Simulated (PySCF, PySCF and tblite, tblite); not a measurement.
# C8H13N: a path driven as ring inversion, and NMR exchange, part 2 of 3

PySCF and tblite. Atoms count from 0.

## Step 10: Shieldings, saddle of leg 1: PBE0/pcSseg-1

The job: settings as JSON, then the geometry in Å.

```
{"job": {"kind": "nmr", "xc": "PBE0", "basis": "pcSseg-1", "pop": false}, "charge": 0, "multiplicity": 1}
C     -0.780978     0.303714     1.560406
C     -0.651784     0.313999     0.036263
C     -1.952056     0.837418    -0.572782
C      0.561213     1.166931    -0.396817
C      1.712863     0.206372    -0.735742
C      1.200796    -1.213471    -0.422289
C      1.651314    -1.649978     0.876062
N      2.034383    -2.006477     1.893503
C     -0.327636    -1.094492    -0.486807
H     -1.602821    -0.339338     1.869137
H     -0.979340     1.308208     1.928732
H      0.130692    -0.059878     2.027097
H     -2.155834     1.845852    -0.219798
H     -2.786749     0.200475    -0.287808
H     -1.892668     0.859148    -1.659194
H      0.844969     1.853903     0.399369
H      0.305661     1.765981    -1.271119
H      1.967380     0.271257    -1.793936
H      2.612758     0.432563    -0.163280
H      1.576392    -1.945165    -1.145736
H     -0.643347    -1.184949    -1.527769
H     -0.825207    -1.872074     0.092508
```

The program printed:

```text
coarse grid: 17816 points
cycle   1  E = -366.7997186183  dE =  1.115e+00  |g| = 5.454e-01  |ddm| = 4.116e+00
cycle   2  E = -366.6827958180  dE =  1.169e-01  |g| = 9.259e-01  |ddm| = 1.259e+00
cycle   3  E = -366.8679445269  dE = -1.851e-01  |g| = 2.048e-01  |ddm| = 7.997e-01
cycle   4  E = -366.8771054771  dE = -9.161e-03  |g| = 4.576e-02  |ddm| = 1.757e-01
cycle   5  E = -366.8775414225  dE = -4.359e-04  |g| = 1.367e-02  |ddm| = 5.491e-02
cycle   6  E = -366.8775834887  dE = -4.207e-05  |g| = 2.953e-03  |ddm| = 1.541e-02
cycle   7  E = -366.8775854299  dE = -1.941e-06  |g| = 5.290e-04  |ddm| = 2.684e-03
final grid: 170496 points
cycle   8  E = -366.9325015780  dE = -7.951e-05  |g| = 9.584e-03  |ddm| = 4.788e-02
cycle   9  E = -366.9324923971  dE =  9.181e-06  |g| = 1.143e-02  |ddm| = 1.970e-02
cycle  10  E = -366.9325253951  dE = -3.300e-05  |g| = 9.811e-04  |ddm| = 1.129e-02
cycle  11  E = -366.9325255952  dE = -2.002e-07  |g| = 3.299e-04  |ddm| = 1.166e-03
cycle  12  E = -366.9325256104  dE = -1.518e-08  |g| = 2.129e-04  |ddm| = 3.362e-04
cycle  13  E = -366.9325256193  dE = -8.919e-09  |g| = 5.360e-05  |ddm| = 1.795e-04
cycle  14  E = -366.9325256200  dE = -6.265e-10  |g| = 7.959e-06  |ddm| = 4.279e-05
converged SCF energy = -366.9325256200

GIAO shielding tensors (ppm)
atom      isotropic    diamagn.    paramagn.     s11        s22        s33       span
  0 C      154.293     247.348     -93.055    128.930    151.060    182.889     53.958
  1 C      143.741     246.328    -102.587    114.917    156.386    159.921     45.003
  2 C      153.707     245.281     -91.574    129.659    146.861    184.602     54.943
  3 C      145.674     247.029    -101.355    113.727    142.917    180.378     66.652
  4 C      152.741     247.202     -94.461    117.361    162.536    178.326     60.965
  5 C      157.480     250.770     -93.290    134.686    166.851    170.903     36.217
  6 C       56.336     260.911    -204.575    -67.441    -59.012    295.461    362.901
  7 N      -30.980     340.008    -370.988   -195.186   -172.054    274.299    469.485
  8 C      138.196     247.433    -109.238    110.221    140.754    163.611     53.390
  9 H       30.773      31.577      -0.805     27.180     27.813     37.326     10.147
 10 H       30.725      31.433      -0.708     27.096     28.057     37.022      9.926
 11 H       29.250      32.359      -3.109     23.619     29.904     34.228     10.609
 12 H       30.422      30.273       0.148     26.556     27.823     36.885     10.329
 13 H       30.465      30.302       0.163     26.423     27.965     37.006     10.584
 14 H       30.850      30.790       0.059     26.703     28.601     37.245     10.542
 15 H       29.882      31.879      -1.998     25.829     28.871     34.944      9.115
 16 H       30.097      32.191      -2.094     24.713     29.839     35.740     11.027
 17 H       29.572      30.325      -0.753     24.033     27.921     36.761     12.728
 18 H       29.421      29.822      -0.401     24.965     27.525     35.772     10.808
 19 H       28.875      29.196      -0.321     24.328     26.448     35.850     11.522
 20 H       30.045      32.719      -2.675     24.945     29.718     35.471     10.526
 21 H       29.931      32.400      -2.470     26.474     28.434     34.883      8.410
```

Run time: 38 s. Hardware: 1 thread of Arm Neoverse V1, shared host; peak memory 1.1 GiB.

This run: HOMO -8.81 eV, LUMO 0.56 eV; dipole 4.07 D.

## Step 11: Shieldings, end: PBE0/pcSseg-1

The job: settings as JSON, then the geometry in Å.

```
{"job": {"kind": "nmr", "xc": "PBE0", "basis": "pcSseg-1", "pop": false}, "charge": 0, "multiplicity": 1}
C     -1.029070     0.790068     1.562894
C     -0.663504     0.389420     0.133120
C     -1.855553     0.655871    -0.786569
C      0.582866     1.167207    -0.349848
C      1.749558     0.189199    -0.250920
C      1.099884    -1.141506    -0.651522
C      1.890089    -2.282786    -0.276787
N      2.517328    -3.183914     0.043936
C     -0.251041    -1.101648     0.081905
H     -1.846419     0.174699     1.933393
H     -1.343730     1.831043     1.597633
H     -0.176483     0.666047     2.227062
H     -2.081810     1.719813    -0.813557
H     -2.738125     0.128621    -0.430328
H     -1.643225     0.324697    -1.801153
H      0.752890     2.065321     0.241957
H      0.450350     1.469868    -1.390051
H      2.585279     0.458170    -0.895865
H      2.112539     0.123309     0.776439
H      0.945392    -1.166110    -1.736263
H     -0.998421    -1.715243    -0.419684
H     -0.121959    -1.491853     1.092987
```

The program printed:

```text
coarse grid: 17816 points
cycle   1  E = -366.8006566136  dE =  1.115e+00  |g| = 5.439e-01  |ddm| = 4.147e+00
cycle   2  E = -366.6821682178  dE =  1.185e-01  |g| = 9.316e-01  |ddm| = 1.294e+00
cycle   3  E = -366.8686342691  dE = -1.865e-01  |g| = 2.010e-01  |ddm| = 8.447e-01
cycle   4  E = -366.8775133904  dE = -8.879e-03  |g| = 4.460e-02  |ddm| = 1.716e-01
cycle   5  E = -366.8779281529  dE = -4.148e-04  |g| = 1.431e-02  |ddm| = 5.751e-02
cycle   6  E = -366.8779756934  dE = -4.754e-05  |g| = 2.792e-03  |ddm| = 1.631e-02
cycle   7  E = -366.8779774098  dE = -1.716e-06  |g| = 6.084e-04  |ddm| = 2.637e-03
final grid: 170496 points
cycle   8  E = -366.9346014753  dE = -7.092e-05  |g| = 9.193e-03  |ddm| = 5.208e-02
cycle   9  E = -366.9345922513  dE =  9.224e-06  |g| = 1.108e-02  |ddm| = 1.872e-02
cycle  10  E = -366.9346236147  dE = -3.136e-05  |g| = 1.014e-03  |ddm| = 1.091e-02
cycle  11  E = -366.9346238232  dE = -2.085e-07  |g| = 3.728e-04  |ddm| = 1.307e-03
cycle  12  E = -366.9346238425  dE = -1.930e-08  |g| = 2.305e-04  |ddm| = 3.848e-04
cycle  13  E = -366.9346238535  dE = -1.099e-08  |g| = 4.816e-05  |ddm| = 1.820e-04
cycle  14  E = -366.9346238539  dE = -4.940e-10  |g| = 6.986e-06  |ddm| = 4.316e-05
converged SCF energy = -366.9346238539

GIAO shielding tensors (ppm)
atom      isotropic    diamagn.    paramagn.     s11        s22        s33       span
  0 C      153.399     246.102     -92.703    132.988    144.516    182.693     49.705
  1 C      147.451     246.639     -99.188    119.079    160.743    162.532     43.453
  2 C      153.232     245.678     -92.446    136.066    141.169    182.462     46.396
  3 C      142.010     247.939    -105.928    116.026    138.783    171.222     55.196
  4 C      149.689     248.134     -98.445    118.585    157.713    172.770     54.185
  5 C      157.274     249.802     -92.528    131.572    163.940    176.309     44.736
  6 C       60.078     258.205    -198.127    -59.173    -57.229    296.637    355.810
  7 N      -28.518     340.179    -368.698   -189.253   -186.323    290.021    479.274
  8 C      136.712     247.635    -110.922    106.954    132.841    170.342     63.388
  9 H       30.587      30.704      -0.117     26.769     28.100     36.892     10.123
 10 H       30.673      30.667       0.006     26.736     27.802     37.481     10.746
 11 H       30.463      31.088      -0.626     26.208     29.178     36.002      9.794
 12 H       30.612      30.380       0.232     26.656     28.027     37.154     10.498
 13 H       30.583      30.481       0.102     26.709     27.832     37.207     10.498
 14 H       30.674      30.930      -0.256     26.414     29.117     36.492     10.078
 15 H       30.115      31.988      -1.873     26.090     28.761     35.493      9.404
 16 H       30.276      32.345      -2.069     25.411     29.819     35.597     10.186
 17 H       29.626      29.656      -0.030     24.809     27.354     36.714     11.905
 18 H       29.803      31.157      -1.354     25.909     28.497     35.003      9.094
 19 H       29.252      29.851      -0.599     24.920     28.095     34.742      9.822
 20 H       29.792      32.298      -2.505     25.545     29.673     34.160      8.615
 21 H       30.042      32.835      -2.792     25.233     30.618     34.276      9.043
```

Wall time 38 s (1 thread of Arm Neoverse V1, shared host); peak memory 1.1 GiB.

In short: HOMO -8.91 eV, LUMO 0.73 eV; dipole 4.42 D.

## Step 12: Single-point energy, minimum 1: PBE0/pcSseg-1

The job: settings as JSON, then the geometry in Å.

```
{"job": {"kind": "sp", "xc": "PBE0", "basis": "pcSseg-1", "pop": false}, "charge": 0, "multiplicity": 1}
C     -0.650120     0.392038     1.528689
C     -0.668686     0.338952     0.000860
C     -2.026152     0.814683    -0.510317
C      0.485781     1.162401    -0.588314
C      1.725995     0.277711    -0.450105
C      1.198987    -1.178367    -0.472551
C      1.651623    -1.895181     0.692425
N      2.007983    -2.451437     1.626403
C     -0.341131    -1.078451    -0.490914
H     -1.461598    -0.206973     1.936739
H     -0.775539     1.415883     1.874630
H      0.285245     0.005825     1.925233
H     -2.217026     1.833383    -0.180431
H     -2.820347     0.176612    -0.129040
H     -2.061866     0.794736    -1.597764
H      0.609051     2.118274    -0.081612
H      0.285781     1.359841    -1.643212
H      2.440888     0.451981    -1.253383
H      2.235558     0.476579     0.494099
H      1.562800    -1.720544    -1.350761
H     -0.701243    -1.207385    -1.512709
H     -0.803626    -1.844459     0.131685
```

The program printed:

```text
coarse grid: 17816 points
cycle   1  E = -366.8009715667  dE =  1.121e+00  |g| = 5.462e-01  |ddm| = 4.124e+00
cycle   2  E = -366.6817868568  dE =  1.192e-01  |g| = 9.323e-01  |ddm| = 1.277e+00
cycle   3  E = -366.8695317875  dE = -1.877e-01  |g| = 2.019e-01  |ddm| = 8.153e-01
cycle   4  E = -366.8784330041  dE = -8.901e-03  |g| = 4.625e-02  |ddm| = 1.739e-01
cycle   5  E = -366.8788783685  dE = -4.454e-04  |g| = 1.411e-02  |ddm| = 5.677e-02
cycle   6  E = -366.8789234566  dE = -4.509e-05  |g| = 2.910e-03  |ddm| = 1.571e-02
cycle   7  E = -366.8789253331  dE = -1.876e-06  |g| = 5.525e-04  |ddm| = 2.709e-03
final grid: 170496 points
cycle   8  E = -366.9345149427  dE = -8.516e-05  |g| = 9.553e-03  |ddm| = 5.394e-02
cycle   9  E = -366.9345055732  dE =  9.370e-06  |g| = 1.141e-02  |ddm| = 1.965e-02
cycle  10  E = -366.9345386621  dE = -3.309e-05  |g| = 1.031e-03  |ddm| = 1.129e-02
cycle  11  E = -366.9345388763  dE = -2.142e-07  |g| = 3.700e-04  |ddm| = 1.348e-03
cycle  12  E = -366.9345388952  dE = -1.895e-08  |g| = 2.285e-04  |ddm| = 3.760e-04
cycle  13  E = -366.9345389059  dE = -1.064e-08  |g| = 5.668e-05  |ddm| = 1.789e-04
cycle  14  E = -366.9345389066  dE = -6.814e-10  |g| = 6.782e-06  |ddm| = 4.813e-05
converged SCF energy = -366.9345389066
```

Run time: 19 s. Hardware: 1 thread of Arm Neoverse V1, shared host; peak memory 0.83 GiB.

In short: HOMO -8.84 eV, LUMO 0.59 eV; dipole 4.20 D.

Single-point energy, saddle of leg 2: PBE0/pcSseg-1:

The job: settings as JSON, then the geometry in Å.

```
{"job": {"kind": "sp", "xc": "PBE0", "basis": "pcSseg-1", "pop": false}, "charge": 0, "multiplicity": 1}
C     -0.808849     0.623181     1.556014
C     -0.675541     0.368787     0.053155
C     -1.978379     0.762332    -0.640648
C      0.521891     1.147278    -0.517823
C      1.725769     0.247345    -0.268426
C      1.182711    -1.160790    -0.570159
C      1.875860    -2.169790     0.185778
N      2.416768    -2.959557     0.811925
C     -0.321014    -1.112395    -0.210071
H     -1.637895     0.049043     1.964746
H     -0.998430     1.677245     1.748448
H      0.097113     0.334430     2.083113
H     -2.189759     1.816605    -0.475348
H     -2.809746     0.181120    -0.247562
H     -1.915007     0.590649    -1.713333
H      0.634604     2.125135    -0.052310
H      0.388430     1.292207    -1.591780
H      2.579620     0.497456    -0.897064
H      2.042053     0.310545     0.773986
H      1.309928    -1.386225    -1.634266
H     -0.914693    -1.514825    -1.030747
H     -0.525435    -1.719776     0.672370
```

The program printed:

```text
coarse grid: 17816 points
cycle   1  E = -366.7995776398  dE =  1.115e+00  |g| = 5.461e-01  |ddm| = 4.140e+00
cycle   2  E = -366.6796948099  dE =  1.199e-01  |g| = 9.353e-01  |ddm| = 1.290e+00
cycle   3  E = -366.8681074101  dE = -1.884e-01  |g| = 2.012e-01  |ddm| = 8.360e-01
cycle   4  E = -366.8769905375  dE = -8.883e-03  |g| = 4.521e-02  |ddm| = 1.721e-01
cycle   5  E = -366.8774162793  dE = -4.257e-04  |g| = 1.428e-02  |ddm| = 5.717e-02
cycle   6  E = -366.8774631903  dE = -4.691e-05  |g| = 2.847e-03  |ddm| = 1.606e-02
cycle   7  E = -366.8774649818  dE = -1.791e-06  |g| = 5.883e-04  |ddm| = 2.693e-03
final grid: 170496 points
cycle   8  E = -366.9341529779  dE = -8.369e-05  |g| = 9.561e-03  |ddm| = 5.434e-02
cycle   9  E = -366.9341443430  dE =  8.635e-06  |g| = 1.126e-02  |ddm| = 1.904e-02
cycle  10  E = -366.9341766963  dE = -3.235e-05  |g| = 1.088e-03  |ddm| = 1.097e-02
cycle  11  E = -366.9341769268  dE = -2.305e-07  |g| = 4.461e-04  |ddm| = 1.466e-03
cycle  12  E = -366.9341769568  dE = -3.000e-08  |g| = 2.507e-04  |ddm| = 4.392e-04
cycle  13  E = -366.9341769699  dE = -1.305e-08  |g| = 5.255e-05  |ddm| = 1.935e-04
cycle  14  E = -366.9341769705  dE = -5.883e-10  |g| = 7.293e-06  |ddm| = 4.696e-05
converged SCF energy = -366.9341769705
```

Wall time 18 s (1 thread of Arm Neoverse V1, shared host); peak memory 0.83 GiB.

In short: HOMO -8.91 eV, LUMO 0.65 eV; dipole 4.38 D.

## Step 13: Kinetics and line shapes

The job: settings as JSON, then the geometry in Å.

```
{"job": {"smiles": "CC1(C)CCC(C#N)C1", "charge": 0, "mult": 1, "motion": "ring", "what": "5-membered ring", "atoms": [1, 3, 4, 5, 8], "ring": [1, 3, 4, 5, 8], "study": "path", "level": {"kind": "nmr", "xc": "PBE0", "basis": "pcSseg-1"}, "fields": [60, 300, 400], "first": 1, "seed": 311, "kind": "path"}, "charge": 0, "multiplicity": 1}
C     -1.040237     0.333778     1.590996
C     -0.636773     0.287712     0.117115
C     -1.772858     0.847776    -0.739902
C      0.669185     1.085481    -0.111466
C      1.561093     0.199190    -0.977164
C      1.222716    -1.212705    -0.483267
C      1.865541    -1.467619     0.782320
N      2.368902    -1.666058     1.789969
C     -0.303618    -1.160701    -0.312552
H     -1.972273    -0.205260     1.749145
H     -1.182503     1.363371     1.912727
H     -0.269572    -0.118328     2.212012
H     -2.030794     1.854136    -0.417346
H     -2.660122     0.224047    -0.650793
H     -1.482704     0.886980    -1.787894
H      1.161851     1.266277     0.845048
H      0.476823     2.050023    -0.579197
H      1.286871     0.283156    -2.030141
H      2.619037     0.438594    -0.872503
H      1.536116    -1.992494    -1.184420
H     -0.772313    -1.388199    -1.271036
H     -0.654776    -1.889769     0.417499
```

The program printed:

```text
stationary points (kcal/mol above the start)
  n  kind          group   xTB      DFT    lowest mode
  0  minimum      C1       0.00     0.00      42.3
  1  saddle       C1       0.82     1.18     -74.5
  2  intermediate C1       0.08    -0.06      54.5
  3  saddle       C1       0.51     0.48     -28.0
  4  minimum      C1       0.40     0.30      26.9

GFN2-xTB energies: T/K, barrier G, reaction G (kcal/mol), k forward, k back (1/s)
 150.00     0.92     0.26   1.02e+11   2.44e+11
 200.00     1.01     0.22    2.2e+11   3.81e+11
 250.00     1.10     0.17   3.57e+11   5.07e+11
 298.15     1.20     0.13   4.97e+11   6.18e+11
 350.00     1.32     0.08    6.5e+11   7.29e+11
 400.00     1.44     0.03   7.95e+11   8.27e+11
 500.00     1.69    -0.07   1.07e+12      1e+12

PBE0/pcSseg-1 + D3(BJ) energies: T/K, barrier G, reaction G (kcal/mol), k forward, k back (1/s)
 150.00     1.28     0.16   3.84e+10   6.51e+10
 200.00     1.37     0.12   1.12e+11   1.51e+11
 250.00     1.46     0.07   2.17e+11    2.5e+11
 298.15     1.56     0.03   3.34e+11    3.5e+11
 350.00     1.68    -0.02   4.69e+11   4.55e+11
 400.00     1.79    -0.07   6.03e+11   5.52e+11
 500.00     2.05    -0.17    8.7e+11   7.34e+11
```

Barriers by level (kcal/mol; entropies in cal/(mol K)). Zero-point and thermal terms come from xTB in every row. ΔG‡ leaves symmetry out; the rate counts one path and all 2 saddles; effective ΔG‡, where given, is the barrier that would give that rate by Eyring's equation alone:

| level | ΔE‡ | with zero-point | ΔH‡ | ΔS‡ | ΔG‡ (298 K) | ΔE of reaction | k at 298 K (1/s) | effective ΔG‡ |
| --- | --- | --- | --- | --- | --- | --- | --- | --- |
| GFN2-xTB | 0.82 | 0.74 | 0.28 | -3.1 | 1.20 | 0.40 | 5e+11 | 1.50 |
| PBE0/pcSseg-1 + D3(BJ) | 1.18 | 1.10 | 0.64 | -3.1 | 1.56 | 0.30 | 3.3e+11 | 1.73 |

Sites that the driver pairs across this motion, and where their lines would merge (no couplings; faster rotations or exchange between molecules can average them sooner):

```csv
nucleus,sites: shielding (ppm),proton frequency (MHz),spread (Hz),coalescence (K),lines at 298 K
¹³C,C3: 144.3; C3 (end): 142.0,400,228,below 40,–
¹³C,C6: 58.2; C6 (end): 60.1,400,191,below 40,–
¹H,H15: 29.66; H15 (end): 30.11,400,180,below 40,–
¹³C,C4: 151.3; C4 (end): 149.7,400,163,below 40,–
¹³C,C5: 155.9; C5 (end): 157.3,400,141,below 40,–
¹H,H20: 30.12; H20 (end): 29.79,400,130,below 40,–
¹³C,C8: 137.9; C8 (end): 136.7,400,121,below 40,–
¹H,H19: 28.95; H19 (end): 29.25,400,120,below 40,–
```

Rows that set an atom against itself at the end compare its shielding in the two forms.

(Part 2 of 3 ends here.)
